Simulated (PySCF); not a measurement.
# Hg²⁺: the SCF solver's settings, part 2 of 2

PySCF 2.14.0; each run moves one setting of the base script, with the edits that it forces.

## 6. Point-group symmetry on

Run 4 changes point-group symmetry: off → on.

Input file input.py:

```python
from pyscf import gto, dft

mol = gto.M(
    atom='Hg 0 0 0',
    basis='sbkjc',
    ecp={'Hg': 'sbkjc'},
    charge=2,
    spin=0,
    symmetry=True,
    verbose=4,
)
mf = dft.RKS(mol, xc='revtpss')
mf.kernel()
mf.mulliken_pop()
mf.dip_moment()
print('orbital energies (hartree):', mf.mo_energy[..., max(0, mol.nelec[1]-3):mol.nelec[0]+3].round(4))
```

Launch:

```bash
$ OMP_NUM_THREADS=1 python input.py
```

The program printed:

```text
[... 7 set-up lines left out, the same as in an earlier log ...]
[INPUT] symmetry True subgroup None
[... 5 set-up lines left out, the same as in an earlier log ...]
point group symmetry = SO3
symmetry origin: [0. 0. 0.]
symmetry axis x: [1. 0. 0.]
symmetry axis y: [0. 1. 0.]
symmetry axis z: [0. 0. 1.]
num. orbitals of irrep s+0 = 4
num. orbitals of irrep p-1 = 4
num. orbitals of irrep p+0 = 4
num. orbitals of irrep p+1 = 4
num. orbitals of irrep d-2 = 3
num. orbitals of irrep d-1 = 3
num. orbitals of irrep d+0 = 3
num. orbitals of irrep d+1 = 3
num. orbitals of irrep d+2 = 3
[... 6 set-up lines left out, the same as in an earlier log ...]
******** <class 'pyscf.dft.rks_symm.SymAdaptedRKS'> ********
method = SymAdaptedRKS
[... 25 set-up lines left out, the same as in an earlier log ...]
symmetrized grids: True
[... 2 set-up lines left out, the same as in an earlier log ...]
Freeze 0 electrons in irreps []
    18 free electrons in irreps s+0 p-1 p+0 p+1 d-2 d-1 d+0 d+1 d+2
[... 3 set-up lines left out, the same as in an earlier log ...]
init E= -153.225386272675
HOMO (d-2) = 0.251063627346578  LUMO (d+1) = 0.251063627346578  gap/eV = 0.00000

WARN: d-2 HOMO 0.251063627346578 > system LUMO 0.251063627346578

cycle= 1 E= -132.921556217389  delta_E= 20.3  |g|= 6.33  |ddm|= 7.11
HOMO (d+2) = -4.91928230990769  LUMO (s+0) = -2.82916473555282  gap/eV = 56.87500
cycle= 2 E= -148.715924350521  delta_E= -15.8  |g|= 5.17  |ddm|= 7.73
HOMO (d+2) = -2.14919315132918  LUMO (s+0) = -1.49638205491161  gap/eV = 17.76389
cycle= 3 E= -152.023718627329  delta_E= -3.31  |g|= 1.74  |ddm|= 3.16
HOMO (d+2) = -1.0110285394811  LUMO (s+0) = -0.825020037546484  gap/eV = 5.06155
cycle= 4 E= -152.533177820688  delta_E= -0.509  |g|= 0.311  |ddm|= 1.26
HOMO (d+0) = -1.04210661394375  LUMO (s+0) = -0.822402286592926  gap/eV = 5.97846
cycle= 5 E= -152.546711649129  delta_E= -0.0135  |g|= 0.032  |ddm|= 0.145
HOMO (d+2) = -1.05121694992155  LUMO (s+0) = -0.827027823429947  gap/eV = 6.10050
cycle= 6 E= -152.546858157628  delta_E= -0.000147  |g|= 0.000888  |ddm|= 0.0173
HOMO (d+0) = -1.0509123307035  LUMO (s+0) = -0.826860975980426  gap/eV = 6.09675
cycle= 7 E= -152.546858284168  delta_E= -1.27e-07  |g|= 1.74e-05  |ddm|= 0.000495
HOMO (d-2) = -1.05091661387819  LUMO (s+0) = -0.826863494432338  gap/eV = 6.09680
cycle= 8 E= -152.546858284205  delta_E= -3.71e-11  |g|= 6.01e-08  |ddm|= 9.22e-06
HOMO (d+0) = -1.05091658152059  LUMO (s+0) = -0.826863475288922  gap/eV = 6.09680
Extra cycle  E= -152.546858284205  delta_E= -8.53e-14  |g|= 5.74e-08  |ddm|= 6.25e-08
converged SCF energy = -152.546858284205
 ** Mulliken pop  **
pop of  0 Hg 5s           2.01956
pop of  0 Hg 6s          -0.03346
pop of  0 Hg 7s           0.00657
pop of  0 Hg 8s           0.00733
pop of  0 Hg 5px          1.98618
pop of  0 Hg 5py          1.98618
pop of  0 Hg 5pz          1.98618
pop of  0 Hg 6px          0.00324
pop of  0 Hg 6py          0.00324
pop of  0 Hg 6pz          0.00324
pop of  0 Hg 7px          0.00039
pop of  0 Hg 7py          0.00039
pop of  0 Hg 7pz          0.00039
pop of  0 Hg 8px          0.01019
pop of  0 Hg 8py          0.01019
pop of  0 Hg 8pz          0.01019
pop of  0 Hg 5dxy         1.41837
pop of  0 Hg 5dyz         1.41837
pop of  0 Hg 5dz^2        1.41837
pop of  0 Hg 5dxz         1.41837
pop of  0 Hg 5dx2-y2      1.41837
pop of  0 Hg 6dxy         0.50076
pop of  0 Hg 6dyz         0.50076
pop of  0 Hg 6dz^2        0.50076
pop of  0 Hg 6dxz         0.50076
pop of  0 Hg 6dx2-y2      0.50076
pop of  0 Hg 7dxy         0.08088
pop of  0 Hg 7dyz         0.08088
pop of  0 Hg 7dz^2        0.08088
pop of  0 Hg 7dxz         0.08088
pop of  0 Hg 7dx2-y2      0.08088
 ** Mulliken atomic charges  **
charge of    0Hg =      2.00000

WARN: System has nonzero charge 2; the dipole moment is origin-dependent.
Location of origin: [0. 0. 0.]

Dipole moment(X, Y, Z, Debye):  0.00000,  0.00000,  0.00000
orbital energies (hartree): [-1.0509 -1.0509 -1.0509 -0.8269 -0.5229 -0.5229]
```

Run time: 1.3 s. Hardware: 1 thread of Arm Neoverse V1, shared host.

This run: E(SCF) = -152.546858 Eh (no change), 8 cycles.

## 7. Convergence threshold 1e-16 hartree

Run 5 changes convergence threshold: default → 1e-16 hartree.

Input file input.py:

```python
from pyscf import gto, dft

mol = gto.M(
    atom='Hg 0 0 0',
    basis='sbkjc',
    ecp={'Hg': 'sbkjc'},
    charge=2,
    spin=0,
    verbose=4,
)
mf = dft.RKS(mol, xc='revtpss')
mf.conv_tol = 1e-16
mf.kernel()
mf.mulliken_pop()
mf.dip_moment()
print('orbital energies (hartree):', mf.mo_energy[..., max(0, mol.nelec[1]-3):mol.nelec[0]+3].round(4))
```

Launch:

```bash
$ OMP_NUM_THREADS=1 python input.py
```

The program printed:

```text
[... 28 set-up lines left out, the same as in an earlier log ...]
SCF conv_tol = 1e-16
[... 20 set-up lines left out, the same as in an earlier log ...]
Set gradient conv threshold to 1e-08
[... 2 set-up lines left out, the same as in an earlier log ...]
init E= -153.225386272675

WARN: HOMO 0.251063627346576 == LUMO 0.251063627346577

cycle= 1 E= -132.920632886032  delta_E= 20.3  |g|= 6.33  |ddm|= 7.11
  HOMO = -4.92433307048435  LUMO = -2.82989556461919  gap/eV = 56.99255
cycle= 2 E= -148.716095564379  delta_E= -15.8  |g|= 5.17  |ddm|= 7.73
  HOMO = -2.15136302502442  LUMO = -1.49620882828407  gap/eV = 17.82765
cycle= 3 E= -152.023668654905  delta_E= -3.31  |g|= 1.74  |ddm|= 3.16
  HOMO = -1.01168760941679  LUMO = -0.825219756076293  gap/eV = 5.07405
cycle= 4 E= -152.533136538397  delta_E= -0.509  |g|= 0.312  |ddm|= 1.26
  HOMO = -1.04217630619494  LUMO = -0.822475914926732  gap/eV = 5.97835
cycle= 5 E= -152.546715943813  delta_E= -0.0136  |g|= 0.0316  |ddm|= 0.146
  HOMO = -1.05116527499099  LUMO = -0.827015419142851  gap/eV = 6.09943
cycle= 6 E= -152.546858172186  delta_E= -0.000142  |g|= 0.000815  |ddm|= 0.0171
  HOMO = -1.05091565122182  LUMO = -0.826864186150601  gap/eV = 6.09675
cycle= 7 E= -152.546858284158  delta_E= -1.12e-07  |g|= 9.11e-06  |ddm|= 0.000575
  HOMO = -1.05091590470571  LUMO = -0.826863104691098  gap/eV = 6.09679
cycle= 8 E= -152.546858284204  delta_E= -4.59e-11  |g|= 2.53e-06  |ddm|= 2.93e-05
  HOMO = -1.05091659315637  LUMO = -0.826863480302158  gap/eV = 6.09680
cycle= 9 E= -152.546858284205  delta_E= -6.82e-13  |g|= 2.65e-09  |ddm|= 1.39e-06
  HOMO = -1.05091659328492  LUMO = -0.826863480265212  gap/eV = 6.09680
cycle= 10 E= -152.546858284205  delta_E= -2.84e-14  |g|= 1.58e-09  |ddm|= 1.86e-09
  HOMO = -1.05091659326301  LUMO = -0.826863480211796  gap/eV = 6.09680
cycle= 11 E= -152.546858284205  delta_E= 2.84e-14  |g|= 1.59e-09  |ddm|= 5.22e-10
  HOMO = -1.05091659370997  LUMO = -0.826863480348893  gap/eV = 6.09680
cycle= 12 E= -152.546858284205  delta_E= 2.84e-14  |g|= 1.29e-09  |ddm|= 1.49e-09
  HOMO = -1.05091659273387  LUMO = -0.826863479754865  gap/eV = 6.09680
cycle= 13 E= -152.546858284205  delta_E= -1.71e-13  |g|= 1.23e-09  |ddm|= 1.43e-09
  HOMO = -1.05091659360549  LUMO = -0.82686348033659  gap/eV = 6.09680
cycle= 14 E= -152.546858284205  delta_E= 8.53e-14  |g|= 2.51e-11  |ddm|= 8.67e-10
  HOMO = -1.05091659363348  LUMO = -0.8268634803505  gap/eV = 6.09680
cycle= 15 E= -152.546858284205  delta_E= 2.27e-13  |g|= 7.55e-11  |ddm|= 6.24e-11
  HOMO = -1.05091659364085  LUMO = -0.826863480357119  gap/eV = 6.09680
cycle= 16 E= -152.546858284205  delta_E= -1.14e-13  |g|= 1.18e-10  |ddm|= 7.28e-11
  HOMO = -1.05091659374078  LUMO = -0.82686348039689  gap/eV = 6.09680
cycle= 17 E= -152.546858284205  delta_E=    0  |g|= 6.35e-10  |ddm|= 2.72e-10
  HOMO = -1.05091659350731  LUMO = -0.826863480300844  gap/eV = 6.09680
Extra cycle  E= -152.546858284205  delta_E= -5.68e-14  |g|= 5.77e-10  |ddm|= 6.43e-10
converged SCF energy = -152.546858284205
 ** Mulliken pop  **
pop of  0 Hg 5s           2.01956
pop of  0 Hg 6s          -0.03346
pop of  0 Hg 7s           0.00657
pop of  0 Hg 8s           0.00733
pop of  0 Hg 5px          1.98618
pop of  0 Hg 5py          1.98618
pop of  0 Hg 5pz          1.98618
pop of  0 Hg 6px          0.00324
pop of  0 Hg 6py          0.00324
pop of  0 Hg 6pz          0.00324
pop of  0 Hg 7px          0.00039
pop of  0 Hg 7py          0.00039
pop of  0 Hg 7pz          0.00039
pop of  0 Hg 8px          0.01019
pop of  0 Hg 8py          0.01019
pop of  0 Hg 8pz          0.01019
pop of  0 Hg 5dxy         1.41837
pop of  0 Hg 5dyz         1.41837
pop of  0 Hg 5dz^2        1.41837
pop of  0 Hg 5dxz         1.41837
pop of  0 Hg 5dx2-y2      1.41837
pop of  0 Hg 6dxy         0.50076
pop of  0 Hg 6dyz         0.50076
pop of  0 Hg 6dz^2        0.50076
pop of  0 Hg 6dxz         0.50076
pop of  0 Hg 6dx2-y2      0.50076
pop of  0 Hg 7dxy         0.08088
pop of  0 Hg 7dyz         0.08088
pop of  0 Hg 7dz^2        0.08088
pop of  0 Hg 7dxz         0.08088
pop of  0 Hg 7dx2-y2      0.08088
 ** Mulliken atomic charges  **
charge of    0Hg =      2.00000

WARN: System has nonzero charge 2; the dipole moment is origin-dependent.
Location of origin: [0. 0. 0.]

Dipole moment(X, Y, Z, Debye):  0.00000,  0.00000, -0.00000
orbital energies (hartree): [-1.0509 -1.0509 -1.0509 -0.8269 -0.5229 -0.5229]
```

Wall time 1.9 s (1 thread of Arm Neoverse V1, shared host).

Result: E(SCF) = -152.546858 Eh (no change), 17 cycles.

## 8. Convergence threshold 0.001 hartree

Run 6 changes convergence threshold: default → 0.001 hartree.

Input file input.py:

```python
from pyscf import gto, dft

mol = gto.M(
    atom='Hg 0 0 0',
    basis='sbkjc',
    ecp={'Hg': 'sbkjc'},
    charge=2,
    spin=0,
    verbose=4,
)
mf = dft.RKS(mol, xc='revtpss')
mf.conv_tol = 0.001
mf.kernel()
mf.mulliken_pop()
mf.dip_moment()
print('orbital energies (hartree):', mf.mo_energy[..., max(0, mol.nelec[1]-3):mol.nelec[0]+3].round(4))
```

Launch:

```bash
$ OMP_NUM_THREADS=1 python input.py
```

The program printed (excerpt; [...] marks lines left out):

```text
[lines on the frontier levels of each cycle are left out]
[... 28 set-up lines left out, the same as in an earlier log ...]
SCF conv_tol = 0.001
[... 20 set-up lines left out, the same as in an earlier log ...]
Set gradient conv threshold to 0.0316228
[... 2 set-up lines left out, the same as in an earlier log ...]
init E= -153.225386272675

cycle= 1 E= -132.920632886032  delta_E= 20.3  |g|= 6.33  |ddm|= 7.11
cycle= 2 E= -148.716095564379  delta_E= -15.8  |g|= 5.17  |ddm|= 7.73
cycle= 3 E= -152.023668654905  delta_E= -3.31  |g|= 1.74  |ddm|= 3.16
cycle= 4 E= -152.533136538397  delta_E= -0.509  |g|= 0.312  |ddm|= 1.26
cycle= 5 E= -152.546715943813  delta_E= -0.0136  |g|= 0.0316  |ddm|= 0.146
cycle= 6 E= -152.546858172186  delta_E= -0.000142  |g|= 0.000815  |ddm|= 0.0171
Extra cycle  E= -152.546858199066  delta_E= -2.69e-08  |g|= 0.000791  |ddm|= 0.000934
converged SCF energy = -152.546858199066
 ** Mulliken pop  **
pop of  0 Hg 5s           2.01955
pop of  0 Hg 6s          -0.03345
pop of  0 Hg 7s           0.00657
pop of  0 Hg 8s           0.00733
pop of  0 Hg 5px          1.98621
pop of  0 Hg 5py          1.98621
pop of  0 Hg 5pz          1.98621
pop of  0 Hg 6px          0.00325
pop of  0 Hg 6py          0.00325
pop of  0 Hg 6pz          0.00325
pop of  0 Hg 7px          0.00039
pop of  0 Hg 7py          0.00039
pop of  0 Hg 7pz          0.00039
pop of  0 Hg 8px          0.01015
pop of  0 Hg 8py          0.01015
pop of  0 Hg 8pz          0.01015
pop of  0 Hg 5dxy         1.41825
pop of  0 Hg 5dyz         1.41825
pop of  0 Hg 5dz^2        1.41825
pop of  0 Hg 5dxz         1.41825
pop of  0 Hg 5dx2-y2      1.41825
pop of  0 Hg 6dxy         0.50084
pop of  0 Hg 6dyz         0.50084
pop of  0 Hg 6dz^2        0.50084
pop of  0 Hg 6dxz         0.50084
pop of  0 Hg 6dx2-y2      0.50084
pop of  0 Hg 7dxy         0.08091
pop of  0 Hg 7dyz         0.08091
pop of  0 Hg 7dz^2        0.08091
pop of  0 Hg 7dxz         0.08091
pop of  0 Hg 7dx2-y2      0.08091
 ** Mulliken atomic charges  **
charge of    0Hg =      2.00000

WARN: System has nonzero charge 2; the dipole moment is origin-dependent.
Location of origin: [0. 0. 0.]

Dipole moment(X, Y, Z, Debye):  0.00000, -0.00000, -0.00000
orbital energies (hartree): [-1.0508 -1.0507 -1.0507 -0.8268 -0.5229 -0.5229]
```

Wall time 1.2 s (1 thread of Arm Neoverse V1, shared host).

Result: E(SCF) = -152.546858 Eh (no change), 6 cycles.

## 9. Side by side

This closing draws on all 2 parts.

```
                                run  E(SCF) (hartree)  from base (eV)   cycles  gap (eV)
                               base       -152.546858               0        8      6.10
                      DIIS space 20       -152.546858          0.0000        8      6.10
       smearing width 0.001 hartree       -152.546858          0.0000        8       n/a
             second-order solver on       -152.546858          0.0000  8 macro      6.10
            point-group symmetry on       -152.546858          0.0000        8      6.10
convergence threshold 1e-16 hartree       -152.546858          0.0000       17      6.10
convergence threshold 0.001 hartree       -152.546858          0.0000        6      6.09
```

Wall time on 1 thread of Arm Neoverse V1, shared host, start-up included: base 1.3 s; DIIS space 20 1.4 s; smearing width 0.001 hartree 1.4 s; second-order solver on 7.5 s; point-group symmetry on 1.3 s; convergence threshold 1e-16 hartree 1.9 s; convergence threshold 0.001 hartree 1.2 s.

Distance from each run's final energy (log10 hartree) by cycle:

```
                                run  cycle 1  cycle 2  cycle 3  cycle 5  cycle 8  cycle 12
                               base      1.3      0.6     -0.3     -3.8    < -11      done
                      DIIS space 20      1.3      0.6     -0.3     -3.8    < -11      done
       smearing width 0.001 hartree      1.3      0.6     -0.1     -4.5    < -11      done
             second-order solver on      1.0      0.8      0.7     -1.6    < -11      done
            point-group symmetry on      1.3      0.6     -0.3     -3.8    < -11      done
convergence threshold 1e-16 hartree      1.3      0.6     -0.3     -3.8    < -11     < -11
convergence threshold 0.001 hartree      1.3      0.6     -0.3     -3.8     done      done
```

What this shows: No change of the SCF energy comes from DIIS space 20 or smearing width 0.001 hartree or second-order solver on or point-group symmetry on or convergence threshold 1e-16 hartree or convergence threshold 0.001 hartree. With DIIS space 20, smearing width 0.001 hartree, point-group symmetry on the path hardly changes: 8 cycles against 8. The cycles with DIIS space 20 repeat those of the base digit for digit, so the setting never acted. The dearest run is “second-order solver on”, at 7.5 s against 1.3 s.
